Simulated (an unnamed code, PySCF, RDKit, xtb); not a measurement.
**CHNaSn: from the formula to a structure**

Only the formula CHNaSn is given. Aim: find the structure of lowest free energy at 200 K, then its properties.

Plan: many cheap relaxations first (GFN2-xTB), then density-functional screening, relaxation at r2SCAN-D4/def2-TZVP, vibrations and a final energy. The numbers are computed, not measured.

8 further runs of the same task are left out: 8 set aside as unsound or not needed.

**1. Drawing up candidates**

A program enumerates the bonding patterns with one Lewis structure each (two rings at most, one unusual centre or charged pair), with their diastereomers. O–O, O–halogen and N–halogen bonds and N–N–N chains are not drawn. That gives 7 candidates.

```
label             SMILES     spin
 c071  [CH]1=[Sn+][Na-]1  singlet
 c327      [Na][CH]=[Sn]  triplet
 c496      [CH]#[Sn][Na]  singlet
 c548      [Na][CH]=[Sn]  singlet
 c563    [C+]#[SnH-][Na]  singlet
 c829  [C+]1=[SnH][Na-]1  singlet
 c843      [Na][C]#[SnH]  singlet
```

Candidates are built by distance geometry, with a force field where one applies, in up to four conformers (letters a to d). 10 starts with atoms placed at random are added, to find patterns that the rules miss.

**2. First filter: tight binding**

All 18 starts are relaxed the same way. One of them, c209 (atoms placed at random), in full:

start.xyz

```xyz
4
c209
C     -0.470440    -0.063730     0.402050
Na     1.491960    -0.729080     0.964350
Sn    -0.088890     1.071370    -1.309430
H     -0.807680    -1.505290     0.382110
```

Command:

```bash
$ xtb start.xyz --gfn 2 --opt
```

The program printed, cut to the lines that bear on the results:

```text
* xtb version 6.7.1
[...]
          :  # basis functions                  19          :
[...]
          :  # electrons                        10          :
[...]
          :  Hamiltonian                  GFN2-xTB          :
[...]
          :  net charge                          0          :
          :  unpaired electrons                  0          :
[...]
   *** convergence criteria satisfied after 19 iterations ***
[...]
   *** GEOMETRY OPTIMIZATION CONVERGED AFTER 14 ITERATIONS ***
[...]
   *** convergence criteria satisfied after 3 iterations ***
[...]
         ::                     SUMMARY                     ::
         :::::::::::::::::::::::::::::::::::::::::::::::::::::
         :: total energy              -4.880529815924 Eh    ::
         :: gradient norm              0.000336511991 Eh/a0 ::
         :: HOMO-LUMO gap              1.563911875183 eV    ::
         ::.................................................::
         :: SCC energy                -4.924278782032 Eh    ::
         :: -> isotropic ES            0.036430944085 Eh    ::
         :: -> anisotropic ES          0.004016352408 Eh    ::
         :: -> anisotropic XC          0.001918846802 Eh    ::
         :: -> dispersion             -0.001795937765 Eh    ::
         :: repulsion energy           0.043748966108 Eh    ::
         :: add. restraining           0.000000000000 Eh    ::
         :: total charge              -0.000000000000 e     ::
         :::::::::::::::::::::::::::::::::::::::::::::::::::::
[...]
         5        2.0000           -0.2802843              -7.6269 (HOMO)
         6                         -0.2228116              -6.0630 (LUMO)
[...]
     #   Z          covCN         q      C6AA      α(0)
     1   6          2.555    -0.303    36.517     9.877
     2  11          1.532     0.431    71.681    27.400
     3  50          1.693    -0.107   485.746    47.382
     4   1          0.925    -0.021     3.439     2.900
[...]
     #   Z sym  total        # sym  WBO       # sym  WBO       # sym  WBO
 ---------------------------------------------------------------------------
     1   6      3.856 --     3      2.364     4      0.943     2      0.549
     2  11      0.932 --     1      0.549     3      0.341
     3  50      2.720 --     1      2.364     2      0.341
     4   1      1.000 --     1      0.943
 ---------------------------------------------------------------------------
[...]
molecular dipole:
                 x           y           z       tot (Debye)
 q only:        1.740      -0.239       0.890
   full:        1.672      -0.029       0.683       4.592
molecular quadrupole (traceless):
[...]
          | TOTAL ENERGY               -4.880529815924 Eh   |
          | GRADIENT NORM               0.000336511991 Eh/α |
          | HOMO-LUMO GAP               1.563911875183 eV   |
           -------------------------------------------------
[...]
```

**3. What the search left**

18 of the 18 relaxations converged; 14 ended on a minimum already found. 4 distinct structures remain:

```
label             start      SMILES after     spin  energy (kcal/mol)           note
 c473  random and drawn  [CH]1[Na][Sn]1 ‡  singlet                0.0               
c327a             drawn    [CH][Sn][Na] ‡  triplet               43.0  bonds changed
c327b             drawn    [CH][Sn][Na] ‡  triplet               43.0  bonds changed
c563a             drawn  [C]1[Na][SnH]1 ‡  singlet               51.4  bonds changed
```

‡ marks the bonded skeleton alone, with all bonds drawn single: no Lewis structure was assigned that passes a check against the bond lengths.

GFN2-xTB has no spin polarisation, so it can't rank spin states and is rough for open shells.

**4. Screening with a density functional**

A choice of the minima (the low ones first, few conformers of a pattern, up to a cap) and the lowest that fell apart get a single point at r2SCAN-D4/def2-SVP on the tight-binding geometry, and one at HF/STO-3G for comparison. The lowest singlets are also tried as triplets at the same geometry (label ending in t). The first, c473:

input.yaml

```yaml
basis:
  gaussian:
    orbitals: def2-SVP
crystal:
  periodic: [false, false, false]
  atoms:
    - {symbol: C, position_ang: [-0.616783, -0.028869, -0.357760]}
    - {symbol: Na, position_ang: [1.675711, 0.549901, -0.158046]}
    - {symbol: Sn, position_ang: [-0.466791, -0.855569, 1.374933]}
    - {symbol: H, position_ang: [-1.142967, 0.269427, -1.261147]}
scf:
  lower_state_search: "off"
hamiltonian:
  xc: r2scan
  dispersion: d4
```

Command:

```bash
$ dft run input.yaml --threads 2 --pin off --max-ram 4350MiB --events-out events.jsonl --progress --plain --runs-dir runs
```

The program printed, cut to the lines that bear on the results:

```text
Warning: RAYON_NUM_THREADS=2 ignored (pool sized by the plan → 2); use --threads N
Functional definition: r2SCAN
  name "r2SCAN"
[...]
682 factors; their error is unknown
[...]
mean field -11297.24112264 eV, -415.1659537119 hartree, gradient 2.5e-6 eV, S^2 0.000000; 0 other end points of the search recorded, 0 dependent functions left out
reference -11297.24113541 eV, -415.1659541811 hartree; 20, 20 occupied and 40, 40 virtual orbitals, 682 factors
Total energy: -11297.25737994 eV, -415.1665511567 hartree
Checks for a lower state left out: stability, starts, cluster_reference, orbital_swaps, neighbouring_geometries, increment
```

Wall time 1.2 s (2 threads of Arm Neoverse V1, shared host).

Relative energies in kcal/mol, each column from its lowest structure that stays in one piece:

```
 label            SMILES     spin  GFN2-xTB  HF/STO-3G  r2SCAN-D4/def2-SVP
  c473  [CH]1[Na][Sn]1 ‡  singlet       0.0        0.0                 0.0
 c327a    [CH][Sn][Na] ‡  triplet      43.0       14.1                34.2
 c327b    [CH][Sn][Na] ‡  triplet      43.0       14.7                35.1
 c563a  [C]1[Na][SnH]1 ‡  singlet      51.4       68.0                59.6
c563at  [C]1[Na][SnH]1 ‡  triplet         –          –                84.6
```

‡ marks the bonded skeleton alone, with all bonds drawn single: no Lewis structure was assigned that passes a check against the bond lengths.

**5. Third filter: density-functional geometries**

3 candidates are relaxed at r2SCAN-D4/def2-TZVP (chosen among the lowest in one piece, with other spins of them). The first, c473:

Changes to input.yaml since step 4:

```diff
@@ -1,4 +1 @@
-basis:
-  gaussian:
-    orbitals: def2-SVP
 crystal:
@@ -10,6 +7,11 @@
     - {symbol: H, position_ang: [-1.142967, 0.269427, -1.261147]}
+basis:
+  gaussian:
+    orbitals: def2-TZVP
+hamiltonian:
+  xc: {name: r2SCAN}
+  dispersion: d4
 scf:
   lower_state_search: "off"
-hamiltonian:
-  xc: r2scan
-  dispersion: d4
+relax:
+  f_tol: 0.003
```

Command:

```bash
$ dft run input.yaml --threads 2 --pin off --max-ram 4350MiB --events-out events.jsonl --progress --plain --runs-dir runs
```

The program printed, cut to the lines that bear on the results:

```text
Warning: RAYON_NUM_THREADS=2 ignored (pool sized by the plan → 2); use --threads N
[...]
[... 2 set-up lines as earlier in the session ...]
[...]
889 factors; their error is unknown
[...]
mean field -11300.29912613 eV, -415.2783332674 hartree, gradient 3.9e-6 eV, S^2 0.000000; 0 other end points of the search recorded, 0 dependent functions left out
[...]
reference -11300.29914224 eV, -415.2783338594 hartree; 20, 20 occupied and 99, 99 virtual orbitals, 889 factors
relax step   1: F+E_penalty+E_count = -11300.31537066 eV  Δ(F+E_penalty+E_count) = +0.000e0 eV  max|allowed force component| = 3.078e-1 eV/Å  Δτ_max = 0.0000 Å  (20 SCF iters, accepted)
[...]
relax step   5: F+E_penalty+E_count = -11300.35820418 eV  Δ(F+E_penalty+E_count) = -2.713e-4 eV  max|allowed force component| = 1.136e-2 eV/Å  Δτ_max = 0.0104 Å  (24 SCF iters, accepted)
[...]
relax step   6: F+E_penalty+E_count = -11300.35820832 eV  Δ(F+E_penalty+E_count) = -4.141e-6 eV  max|allowed force component| = 1.582e-3 eV/Å  Δτ_max = 0.0006 Å  (25 SCF iters, accepted)
Total energy: -11300.35822458 eV, -415.2805050955 hartree
Atom 0 at    -0.642005    -0.066371    -0.298037 Å, force    -0.000418     0.000672    -0.001582 eV/Å
Atom 1 at     1.626272     0.596726    -0.280315 Å, force     0.000109    -0.000030     0.000123 eV/Å
Atom 2 at    -0.544075    -0.909260     1.436186 Å, force     0.000208    -0.000493     0.001103 eV/Å
Atom 3 at    -0.991022     0.313794    -1.259854 Å, force     0.000102    -0.000149     0.000355 eV/Å
Dipole moment:     1.256731     0.590797    -0.434545 e Å
Checks for a lower state left out: stability, starts, cluster_reference, orbital_swaps, neighbouring_geometries, increment
```

Run time: 13 s. Hardware: 2 threads of Arm Neoverse V1, shared host.

Energy change by step (eV): 0.0000, -0.0324, -0.0395, -0.0426, -0.0428, -0.0428.

After the run. Bond lengths: C1–Na2 2.363 Å, C1–Sn3 1.931 Å, Na2–Sn3 3.150 Å, C1–H4 1.092 Å. Angles: C1–Na2–Sn3 37.7°, Na2–C1–Sn3 93.8°, C1–Sn3–Na2 48.5°, Na2–C1–H4 102.5°, Sn3–C1–H4 163.7°.

**6. After refinement**

```
label     spin  r2SCAN-D4/def2-SVP (kcal/mol)  r2SCAN-D4/def2-TZVP, relaxed (kcal/mol)     time                            note
 c473  singlet                            0.0                                      0.0     13 s                                
c327a  triplet                           34.2                                     29.5  1.9 min  rearranged to [CH]1[Na][Sn]1 ‡
c327b  triplet                           35.1                                     29.5  2.3 min           same minimum as c327a
```

‡ marks the bonded skeleton alone, with all bonds drawn single: no Lewis structure was assigned that passes a check against the bond lengths.

c473: Bond lengths: C1–Na2 2.363 Å, C1–Sn3 1.931 Å, Na2–Sn3 3.150 Å, C1–H4 1.092 Å. Angles: C1–Na2–Sn3 37.7°, Na2–C1–Sn3 93.8°, C1–Sn3–Na2 48.5°, Na2–C1–H4 102.5°, Sn3–C1–H4 163.7°.

c327a: Bond lengths: C1–Na2 2.356 Å, C1–Sn3 2.098 Å, Na2–Sn3 3.061 Å, C1–H4 1.098 Å. Angles: C1–Na2–Sn3 43.2°, Na2–C1–Sn3 86.6°, C1–Sn3–Na2 50.2°, Na2–C1–H4 144.9°, Sn3–C1–H4 122.7°.

c327b: Bond lengths: C1–Na2 2.356 Å, C1–Sn3 2.098 Å, Na2–Sn3 3.061 Å, C1–H4 1.098 Å. Angles: C1–Na2–Sn3 43.2°, Na2–C1–Sn3 86.6°, C1–Sn3–Na2 50.2°, Na2–C1–H4 145.0°, Sn3–C1–H4 122.6°.

**7. Are they minima? Harmonic frequencies**

The lowest few in one piece go on as finalists. Harmonic vibrations at r2SCAN-D4/def2-TZVP test each finalist and give the zero-point energy and the thermal terms. The first, c473:

input.yaml

```yaml
crystal:
  periodic: [false, false, false]
  atoms:
    - symbol: C
      position_ang: [-0.642005, -0.066371, -0.298037]
    - symbol: Na
      position_ang: [1.626272, 0.596726, -0.280315]
    - symbol: Sn
      position_ang: [-0.544075, -0.909260, 1.436186]
    - symbol: H
      position_ang: [-0.991022, 0.313794, -1.259854]
basis:
  gaussian:
    orbitals: def2-TZVP
total_charge: 0
hamiltonian:
  xc: {name: r2SCAN}
  dispersion: d4
scf:
  lower_state_search: off
phonons: {}
```

Command:

```bash
$ dft run input.yaml --threads 2 --pin off --max-ram 4350MiB --events-out events.jsonl --progress --plain --runs-dir runs
```

The program printed, cut to the lines that bear on the results:

```text
Warning: RAYON_NUM_THREADS=2 ignored (pool sized by the plan → 2); use --threads N
[... 2 set-up lines as earlier in the session ...]
[...]
889 factors; their error is unknown
[...]
mean field -11300.34181336 eV, -415.2799019942 hartree, gradient 4.5e-6 eV, S^2 0.000000; 0 other end points of the search recorded, 0 dependent functions left out
[...]
reference -11300.34182962 eV, -415.2799025917 hartree; 20, 20 occupied and 99, 99 virtual orbitals, 889 factors
[...]
889 factors; their error is unknown
mean field -11300.34164402 eV, -415.2798957709 hartree, gradient 4.3e-6 eV, S^2 0.000000; 0 other end points of the search recorded, 0 dependent functions left out
[...]
reference -11300.34166026 eV, -415.2798963677 hartree; 20, 20 occupied and 99, 99 virtual orbitals, 889 factors
[...]
889 factors; their error is unknown
[...]
889 factors; their error is unknown
mean field -11300.34180496 eV, -415.2799016854 hartree, gradient 4.3e-6 eV, S^2 0.000000; 0 other end points of the search recorded, 0 dependent functions left out
[...]
reference -11300.34182122 eV, -415.2799022829 hartree; 20, 20 occupied and 99, 99 virtual orbitals, 889 factors
Total energy: -11300.35821126 eV, -415.2805046060 hartree
Atom 0 at    -0.642005    -0.066371    -0.298037 Å, force    -0.000452     0.000797    -0.001851 eV/Å
Atom 1 at     1.626272     0.596726    -0.280315 Å, force     0.000100    -0.000045     0.000148 eV/Å
Atom 2 at    -0.544075    -0.909260     1.436186 Å, force     0.000252    -0.000603     0.001347 eV/Å
Atom 3 at    -0.991022     0.313794    -1.259854 Å, force     0.000099    -0.000150     0.000356 eV/Å
Dipole moment:     1.256733     0.590796    -0.434545 e Å
Vibrations: 116.48 325.33 464.08 568.57 791.42 3120.41 cm⁻¹, zero-point energy 0.333908 eV
Checks for a lower state left out: stability, starts, cluster_reference, orbital_swaps, neighbouring_geometries, increment
```

Wall time 32 s (2 threads of Arm Neoverse V1, shared host).

**8. Zero-point energy and free-energy terms**

At 200 K and 1 atm, ideal gas, rigid rotor and harmonic oscillator:

```
label            SMILES     spin  point group  lowest mode (cm⁻¹)  zero-point (kcal/mol)  G − E (kcal/mol)
 c473  [CH]1[Na][Sn]1 ‡  singlet           Cs                 116                    7.7              -3.7
c327a  [CH]1[Na][Sn]1 ‡  triplet           C1                 137                    7.3              -4.8
```

Chiral structures get −RT ln 2 for their mirror image.

‡ marks the bonded skeleton alone, with all bonds drawn single: no Lewis structure was assigned that passes a check against the bond lengths.

**9. The final energy**

Single points at CCSD(T)/def2-TZVPP on the refined geometries decide the order.

c473, CCSD(T)/def2-TZVPP:

input.yaml

```yaml
crystal:
  periodic: [false, false, false]
  atoms:
    - {symbol: C, position_ang: [-0.642005, -0.066371, -0.298037]}
    - {symbol: Na, position_ang: [1.626272, 0.596726, -0.280315]}
    - {symbol: Sn, position_ang: [-0.544075, -0.909260, 1.436186]}
    - {symbol: H, position_ang: [-0.991022, 0.313794, -1.259854]}
basis:
  gaussian:
    orbitals: def2-TZVPP
correlation:
  method: ccsd_t
  frozen_orbitals: {H: 0, Na: 1, C: 1, Sn: 4}
```

Command:

```bash
$ dft run input.yaml --threads 2 --pin off --max-ram 4350MiB --events-out events.jsonl --progress --plain --runs-dir runs
```

The program printed, cut to the lines that bear on the results:

```text
Warning: RAYON_NUM_THREADS=2 ignored (pool sized by the plan → 2); use --threads N
Functional definition: HF
  name "HF"
[...]
1038 factors; integrals over basis functions are off by at most 1.3e-3 eV
[...]
mean field -11254.25506000 eV, -413.5862450468 hartree, gradient 1.5e-6 eV, S^2 0.000000; 5 other end points of the search recorded, 0 dependent functions left out; unrestricted orbitals would lower it
determinant -11254.25506000 eV, -413.5862450468 hartree, with singles and doubles -11272.40176890 eV, -414.2531242987 hartree
determinant -11249.44803139 eV, -413.4095900039 hartree, with singles and doubles -11266.49093590 eV, -414.0359051925 hartree
6 core orbitals not correlated: weight in the atoms' cores, before any rotation towards them, 1.000 or more for the frozen orbitals, at most 0.000 for the correlated occupied ones
reference -11254.25506000 eV, -413.5862450468 hartree; 14, 14 occupied and 107, 107 virtual orbitals, 1038 factors
second order -18.42795574 eV of doubles, -0.00000000 eV of singles
cycle   1  -18.04777698 eV  change   -5.3e-1 eV  update   2.5e-2
[...]
cycle   8  -18.07515575 eV  change   -3.1e-5 eV  update   2.9e-5
perturbative correction -0.79572147 eV, -0.0292422248 hartree
Total energy: -11273.12593722 eV, -414.2797369935 hartree
```

Run time: 14 s. Hardware: 2 threads of Arm Neoverse V1, shared host; peak memory 0.59 GiB.

**10. c327a at CCSD(T)/def2-TZVPP**

input.yaml

```yaml
crystal:
  periodic: [false, false, false]
  atoms:
    - {symbol: C, position_ang: [-1.384198, -1.540749, -0.707837]}
    - {symbol: Na, position_ang: [-2.256897, 0.531274, -0.002104]}
    - {symbol: Sn, position_ang: [-0.262949, -1.531242, 1.064909]}
    - {symbol: H, position_ang: [-1.110288, -2.150274, -1.579520]}
basis:
  gaussian:
    orbitals: def2-TZVPP
magnetization:
  spin_polarized: true
  initial_magnetization: 2
correlation:
  method: ccsd_t
  frozen_orbitals: {H: 0, Na: 1, C: 1, Sn: 4}
scf:
  omitted_lower_state_checks: [cluster_reference]
```

Command:

```bash
$ dft run input.yaml --threads 2 --pin off --max-ram 4350MiB --events-out events.jsonl --progress --plain --runs-dir runs
```

The program printed, cut to the lines that bear on the results:

```text
Warning: RAYON_NUM_THREADS=2 ignored (pool sized by the plan → 2); use --threads N
[... 2 set-up lines as earlier in the session ...]
[...]
1037 factors; integrals over basis functions are off by at most 7.8e-4 eV
[...]
mean field -11254.09103173 eV, -413.5802171191 hartree, gradient 4.4e-6 eV, S^2 2.620265; 13 other end points of the search recorded, 0 dependent functions left out
6 core orbitals not correlated: weight in the atoms' cores, before any rotation towards them, 1.000 or more for the frozen orbitals, at most 0.000 for the correlated occupied ones
reference -11254.09103173 eV, -413.5802171191 hartree; 15, 13 occupied and 106, 108 virtual orbitals, 1037 factors
second order -15.90996341 eV of doubles, -0.00000000 eV of singles
cycle   1  -15.92300345 eV  change   -1.3e-2 eV  update   1.2e-1
[...]
cycle  23  -16.74460010 eV  change    1.6e-5 eV  update   2.1e-5
perturbative correction -0.60169029 eV, -0.0221117102 hartree
Total energy: -11271.43732211 eV, -414.2176815329 hartree
Checks for a lower state left out: cluster_reference
```

It took 2 min on 2 threads of Arm Neoverse V1, shared host; peak memory 1.8 GiB.

The reference is strongly spin-contaminated for c327a (⟨S²⟩ 2.62), so the correlated energies there are unreliable.

For c473 the log finds that unrestricted Hartree-Fock orbitals lie lower, a sign to watch the closed-shell reference there.

**11. The ranking**

Energies in kcal/mol from c473; G adds the thermal terms to the CCSD(T)/def2-TZVPP energy.

```
label            SMILES     spin  r2SCAN-D4/def2-TZVP  HF/def2-TZVPP  MP2/def2-TZVPP  CCSD(T)/def2-TZVPP     G  share at equilibrium     T1
 c473  [CH]1[Na][Sn]1 ‡  singlet                  0.0            0.0             0.0                 0.0   0.0               100.0 %  0.017
c327a  [CH]1[Na][Sn]1 ‡  triplet                 29.5            3.8            61.8                38.9  37.8               < 0.1 %  0.075
```

‡ marks the bonded skeleton alone, with all bonds drawn single: no Lewis structure was assigned that passes a check against the bond lengths.

Lowest found: c473, `[CH]1[Na][Sn]1` ‡, a singlet of point group Cs. Bond lengths: C1–Na2 2.363 Å, C1–Sn3 1.931 Å, Na2–Sn3 3.150 Å, C1–H4 1.092 Å. Angles: C1–Na2–Sn3 37.7°, Na2–C1–Sn3 93.8°, C1–Sn3–Na2 48.5°, Na2–C1–H4 102.5°, Sn3–C1–H4 163.7°.

```xyz
4

C    -0.6420   -0.0664   -0.2980
Na    1.6263    0.5967   -0.2803
Sn   -0.5441   -0.9093    1.4362
H    -0.9910    0.3138   -1.2599
```

‡ marks the bonded skeleton alone, with all bonds drawn single: no Lewis structure was assigned that passes a check against the bond lengths.

**12. Density, orbitals and dipole (PBE0/def2-TZVPD)**

input.yaml

```yaml
crystal:
  periodic: [false, false, false]
  atoms:
    - symbol: C
      position_ang: [-0.642005, -0.066371, -0.298037]
    - symbol: Na
      position_ang: [1.626272, 0.596726, -0.280315]
    - symbol: Sn
      position_ang: [-0.544075, -0.909260, 1.436186]
    - symbol: H
      position_ang: [-0.991022, 0.313794, -1.259854]
basis:
  gaussian:
    orbitals: def2-TZVPD
hamiltonian:
  xc: pbe0
output: {forces: true, orbitals: {seedname: orbitals}}
```

Command:

```bash
$ dft run input.yaml --threads 2 --pin off --max-ram 4350MiB --events-out events.jsonl --progress --plain --runs-dir runs
```

The program printed, cut to the lines that bear on the results:

```text
Warning: RAYON_NUM_THREADS=2 ignored (pool sized by the plan → 2); use --threads N
Functional definition: PBE0
  name "PBE0"
[...]
1043 factors; their error is unknown
[...]
mean field -11295.59933791 eV, -415.1056192360 hartree, gradient 3.4e-5 eV, S^2 0.000000; 0 other end points of the search recorded, 0 dependent functions left out
[...]
reference -11295.59937937 eV, -415.1056207597 hartree; 20, 20 occupied and 117, 117 virtual orbitals, 1043 factors
Total energy: -11295.59937937 eV, -415.1056207597 hartree
Atom 0 at    -0.642005    -0.066371    -0.298037 Å, force     0.053339    -0.035373     0.101788 eV/Å
Atom 1 at     1.626272     0.596726    -0.280315 Å, force    -0.020797    -0.000129    -0.011999 eV/Å
Atom 2 at    -0.544075    -0.909260     1.436186 Å, force    -0.032326     0.058302    -0.135012 eV/Å
Atom 3 at    -0.991022     0.313794    -1.259854 Å, force    -0.000216    -0.022800     0.045222 eV/Å
Dipole moment:     1.218903     0.545273    -0.366291 e Å
```

Run time: 2.8 s. Hardware: 2 threads of Arm Neoverse V1, shared host.

(Part 1 of 2 ends here.)
